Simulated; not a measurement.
# CH5BOSi: vertical spin-state energies

Which spin state of CH5BOSi lies lowest at this geometry? Aim: vertical spin-state energies, for CH5BOSi, run from a script.

Computed with an electronic-structure code, driven from Python. Level of theory: PBE0+D3(BJ)/6-31G*.

## (1) Starting point

Bond lengths: B1–O2 1.455 Å, O2–C3 1.374 Å, B1–Si4 1.916 Å, C3–Si4 1.705 Å, B1–H5 1.246 Å, C3–H6 1.123 Å, C3–H7 1.139 Å, Si4–H8 1.466 Å, Si4–H9 1.540 Å. Angles (14 of 16 angles, heavy atoms first): B1–O2–C3 99.2°, O2–B1–Si4 87.9°, O2–C3–Si4 99.7°, B1–Si4–C3 72.8°, O2–B1–H5 128.9°, Si4–B1–H5 127.5°, O2–C3–H6 110.8°, O2–C3–H7 111.9°, Si4–C3–H6 112.3°, Si4–C3–H7 113.9°, B1–Si4–H8 111.1°, B1–Si4–H9 113.7°, C3–Si4–H8 115.8°, C3–Si4–H9 115.7°.

The script holds or builds the structure itself.

## (2) The script

Contents of run_spin.py:

```python
import dft as az

BASIS_SET = "6-31G*"
FUNCTIONAL = "pbe0"
VDW = "d3bj"

geometry_ang = [
    ("B", (-0.7923, 0.3016, -1.0975)),
    ("O", (0.6259, 0.6236, -1.1458)),
    ("C", (1.0027, 0.1454, 0.0865)),
    ("Si", (-0.4644, -0.5729, 0.5757)),
    ("H", (-1.7671, 1.0158, -1.4014)),
    ("H", (1.8315, -0.6058, -0.0137)),
    ("H", (1.3602, 0.9805, 0.7744)),
    ("H", (-0.5393, -2.0297, 0.4335)),
    ("H", (-1.1687, 0.0951, 1.7712)),
]
system = az.Crystal.molecule()
for symbol, xyz in geometry_ang:
    system = system.atom(symbol, xyz)

base = (
    system.calculation()
    .basis(gaussian=BASIS_SET)
    .functional(FUNCTIONAL, dispersion=VDW)
)
found = {}
for unpaired in [0, 2]:
    report = base.spin("collinear", total=unpaired).run(threads=1, backend="cpu").report
    s = unpaired / 2
    found[unpaired] = report["free_energy_ev"]
    print(f"2S+1 = {unpaired + 1}: E = {found[unpaired]:.5f} eV, <S^2> = {abs(report['mean_field']['state']['spin_squared']):.3f} (pure state {s * (s + 1):.2f})")
lowest = min(found, key=found.get)
for unpaired, e in found.items():
    print(f"multiplicity {unpaired + 1}: {23.060548 * (e - found[lowest]):.1f} kcal/mol above the lowest")
```

## (3) The run

Launch:

```bash
$ python run_spin.py
```

The log of the run:

```text
2S+1 = 1: E = -11709.12996 eV, <S^2> = 0.000 (pure state 0.00)
2S+1 = 3: E = -11706.06544 eV, <S^2> = 2.005 (pure state 2.00)
multiplicity 1: 0.0 kcal/mol above the lowest
multiplicity 3: 70.7 kcal/mol above the lowest
```

It took 7.8 s on 1 thread of Arm Neoverse V2, shared host; peak memory 0.23 GiB.

## (4) The runs side by side

From the records of these 2 runs:

| run | 2S+1 | energy from run 1 (eV) | <S²> | SCF cycles | CPU time (s) |
| --- | --- | --- | --- | --- | --- |
| 1 | 1 | 0.0000 | 0.00 | 17 | 3.5 |
| 2 | 3 | 3.0645 | 2.00 | 22 | 4 |

## (5) Summary of results

```
        quantity             value
   runs compared                 2
          lowest  run 1 (2S+1 = 1)
next above it by          3.065 eV
```

In order: multiplicity 1 (+0.00 eV) and multiplicity 3 (+3.06 eV), all at the one geometry. The geometry is a force-field or estimated start, not a minimum of this method, and the basis set is short of its limit. All parts are taken at fixed geometry, without zero-point energy.
